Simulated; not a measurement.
# CaC6: a trial structure relaxed

The task: take a trial cell of CaC6 to zero force and stress.

Computed with an electronic-structure code (DFT PBE, scalar-relativistic, plane waves, PAW, unless a step's input says otherwise).

## Step 1: Starting point

Symmetry: P4/mmm, No. 123, tetragonal system. The conventional cell has a = 4.400 Å, b = 4.400 Å, c = 8.800 Å, α = 90.00°, β = 90.00°, γ = 90.00°. Ca (site symmetry 4/mmm) is surrounded by 6 C at 2.20 Å. C (site symmetry mmm) has 2 Ca at 2.20 Å as nearest neighbours. C (site symmetry mmm) has 8 C at 3.11 Å as nearest neighbours. Around C (site symmetry 4mm) lie 1 Ca at 2.20 Å.

As a file:

```cif
data_structure
_symmetry_space_group_name_H-M 'P 1'
_symmetry_Int_Tables_number 1
_cell_length_a 4.3998
_cell_length_b 4.3998
_cell_length_c 8.7995
_cell_angle_alpha 90.000
_cell_angle_beta 90.000
_cell_angle_gamma 90.000
_cell_volume 170.34
loop_
_atom_site_label
_atom_site_type_symbol
_atom_site_fract_x
_atom_site_fract_y
_atom_site_fract_z
_atom_site_occupancy
Ca1 Ca 0.00000 0.00000 0.00000 1
C1 C 0.50000 0.00000 0.00000 1
C2 C 0.50000 0.00000 0.50000 1
C3 C 0.00000 0.50000 0.00000 1
C4 C 0.00000 0.50000 0.50000 1
C5 C 0.00000 0.00000 0.25000 1
C6 C 0.00000 0.00000 0.75000 1
```

A structure generator made this guess: ordered vacancies on the cation sites of rhenium trioxide (P4/mmm, No. 123). Lengths come from tabulated atomic sizes and are only a guess.

## Step 2: Probe: one point on a coarse mesh

The input, input.yaml:

```yaml
crystal:
  lattice:
    - [4.39977415, 0.0, 0.0]
    - [0.0, 4.39977415, 0.0]
    - [0.0, 0.0, 8.7995483]
  atoms:
    - { symbol: Ca, position: [0.0, 0.0, 0.0] }
    - { symbol: C, position: [0.5, 0.0, 0.0] }
    - { symbol: C, position: [0.5, 0.0, 0.5] }
    - { symbol: C, position: [0.0, 0.5, 0.0] }
    - { symbol: C, position: [0.0, 0.5, 0.5] }
    - { symbol: C, position: [0.0, 0.0, 0.25] }
    - { symbol: C, position: [0.0, 0.0, 0.75] }
basis:
  ecutwfc: 420
kpoints:
  mp_grid: { grid: [4, 4, 2] }
hamiltonian:
  xc: pbe
scf:
  occupations: { method: gaussian, width: 0.1 }
  lower_state_search: "off"
output:
  forces: true
  stress: true
  eigenvalues: true
```

On the command line:

```console
dft run input.yaml --threads 1 --pin off --max-ram 2048MiB --backend cpu --events-out ev --progress --plain --runs-dir out
```

Further runs follow: spin check on a coarse mesh; rough relaxation on the coarse mesh; full relaxation; relaxation repeated from the relaxed cell.

Before running it: what results should come out? Wanted: conventional cell; volume; energy over the elements; gap on the mesh; total moment.

The runs gave:

```
                              quantity                                                                      value
symmetry at the end (tolerance 0.05 Å)                                               space group P4/mmm (No. 123)
                     conventional cell  a = 4.821 Å, b = 4.821 Å, c = 5.994 Å, α = 90.00°, β = 90.00°, γ = 90.00°
                                volume                                                              19.90 Å³/atom
              energy over the elements                                                              +4.02 eV/atom
                       gap on the mesh                                                               none (metal)
                          total moment                                                               2.32 μB/cell
```

In words: The space group P4/mmm (No. 123) is kept, and the volume per atom shrinks by 18.2 %. The formation energy is positive, so the separate elements lie lower. No distortion of lower symmetry was tried. Only one magnetic start was tried.

Time and hardware: 7 of the runs behind this (inputs of 7 atoms; 1 unconverged or failed) lasted 2.1 s to 4.1 min of wall time each (median 52 s), on one thread of Arm Neoverse V2. For example: PBE single point (2 runs), 2.1 to 22 s each; PBE cell relaxation (4 runs), 12 s to 4.1 min each. This isn't a like-for-like benchmark. The hosts were shared, so the times are rough. The program was a development build.
